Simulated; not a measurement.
**HF/STO-3G run of Si3H8 (trisilane)**

Aim: the electronic atomisation energy of Si3H8 (trisilane) at HF/STO-3G, from 3 runs. 

The calculation is run with an electronic-structure code.

34 further runs of the same task are left out: 34 set aside as unsound or not needed.

**1. The molecule**

Si3H8: 11 atoms, total charge 0, spin state singlet. SMILES: `[SiH3][SiH2][SiH3]`. Geometry: relaxed at PBE0-D4/def2-TZVP.

Bond lengths: Si1–Si2 2.338 Å, Si2–Si3 2.338 Å, Si1–H4 1.488 Å, Si1–H5 1.488 Å, Si1–H6 1.488 Å, Si2–H7 1.490 Å, Si2–H8 1.490 Å, Si3–H9 1.488 Å, Si3–H10 1.488 Å, Si3–H11 1.488 Å. Some angles: Si1–Si2–Si3 110.4°, Si1–Si2–H7 109.6°, Si1–Si2–H8 109.6°, Si3–Si2–H7 109.6°, Si3–Si2–H8 109.6°, Si2–Si1–H4 111.2°, Si2–Si1–H5 109.8°, Si2–Si1–H6 109.8°, Si2–Si3–H9 109.8°, Si2–Si3–H10 109.8°.

**2. A single-point energy at HF/STO-3G**

Input file input.yaml:

```yaml
crystal:
  periodic: [false, false, false]
  atoms:
    - {symbol: Si, position_ang: [-1.292570, 1.366730, -0.525270]}
    - {symbol: Si, position_ang: [-0.462570, -0.807300, -0.296320]}
    - {symbol: Si, position_ang: [1.631930, -0.774400, 0.742750]}
    - {symbol: H, position_ang: [-2.625850, 1.367720, -1.185120]}
    - {symbol: H, position_ang: [-0.354030, 2.180440, -1.344070]}
    - {symbol: H, position_ang: [-1.422540, 2.000090, 0.814640]}
    - {symbol: H, position_ang: [-0.343400, -1.440160, -1.640160]}
    - {symbol: H, position_ang: [-1.410380, -1.620800, 0.516390]}
    - {symbol: H, position_ang: [1.515950, -0.154940, 2.090430]}
    - {symbol: H, position_ang: [2.583820, 0.031780, -0.068050]}
    - {symbol: H, position_ang: [2.179610, -2.149160, 0.894770]}
basis:
  gaussian: {orbitals: STO-3G}
total_charge: 0
hamiltonian: {xc: hf}
accuracy: high
output: {orbitals: {seedname: orbitals}}
```

Run with:

```bash
$ dft run input.yaml --threads 1 --pin off --max-ram 3480MiB --events-out events.jsonl --progress --plain --runs-dir runs
```

The program printed:

```text
Warning: RAYON_NUM_THREADS=1 ignored (pool sized by the plan → 1); use --threads N
Functional definition: HF
  name "HF"
  exchange = exact_x
  correlation = 0
685 factors; integrals over basis functions are off by at most 2.6e-9 eV
mean field evaluation 1: about -23441.3891 eV, gradient 1.1e1 eV
mean field evaluation 2: about -23441.3834 eV, gradient 1.1e1 eV
mean field evaluation 4: about -23442.0077 eV, gradient 4.6e-1 eV
mean field evaluation 8: about -23442.0083 eV, gradient 1.6e-5 eV
mean field -23442.00829252 eV, -861.4779151861 hartree, gradient 2.0e-8 eV, S^2 0.000000; 0 other end points of the search recorded, 0 dependent functions left out
reference -23442.00829252 eV, -861.4779151861 hartree; 25, 25 occupied and 10, 10 virtual orbitals, 685 factors
Total energy: -23442.00829252 eV, -861.4779151861 hartree
```

Wall time 0.2 s (1 thread of AMD EPYC 9R45 (Zen 5), shared host).

**3. The H atom at the same level**

Input file in.yaml:

```yaml
crystal:
  periodic: [false, false, false]
  atoms:
    - {symbol: H, position_ang: [0.000000, 0.000000, 0.000000]}
basis:
  gaussian: {orbitals: STO-3G}
magnetization: {spin_polarized: true, initial_magnetization: 1}
accuracy: high
hamiltonian: {xc: hf}
```

Run the same way, it converges to -0.46658 Eh (log not shown).

**4. The Si atom**

Input file run.yaml:

```yaml
crystal:
  periodic: [false, false, false]
  atoms:
    - symbol: Si
      position_ang: [0.000000, 0.000000, 0.000000]
basis:
  gaussian: {orbitals: STO-3G}
accuracy: high
magnetization: {spin_polarized: true, initial_magnetization: 2}
hamiltonian: {xc: hf}
```

Run the same way, it converges to -285.46622 Eh (log not shown).

**5. Outcome**

Level: HF/STO-3G.

| quantity | value |
| --- | --- |
| molecule: total energy | -861.47792 Eh |
| molecule: HOMO energy | -8.02 eV |
| molecule: LUMO energy | 10.25 eV |
| molecule: HOMO–LUMO gap | 18.26 eV |
| H atom: total energy | -0.46658 Eh |
| H atom: ⟨S²⟩ | 0.750 |
| Si atom: total energy | -285.46622 Eh |
| Si atom: ⟨S²⟩ | 2.000 |
| electronic atomisation energy | 36.643 eV |

In words: Taking the molecule apart into free atoms costs 36.64 eV (845 kcal/mol), before zero-point energy and without spin-orbit coupling. Hartree–Fock lacks the correlation of the bonding pairs, which as a rule makes this value much too low; in minimal bases other errors can mask that. In a minimal basis such a difference can be off by several eV, whatever the method.
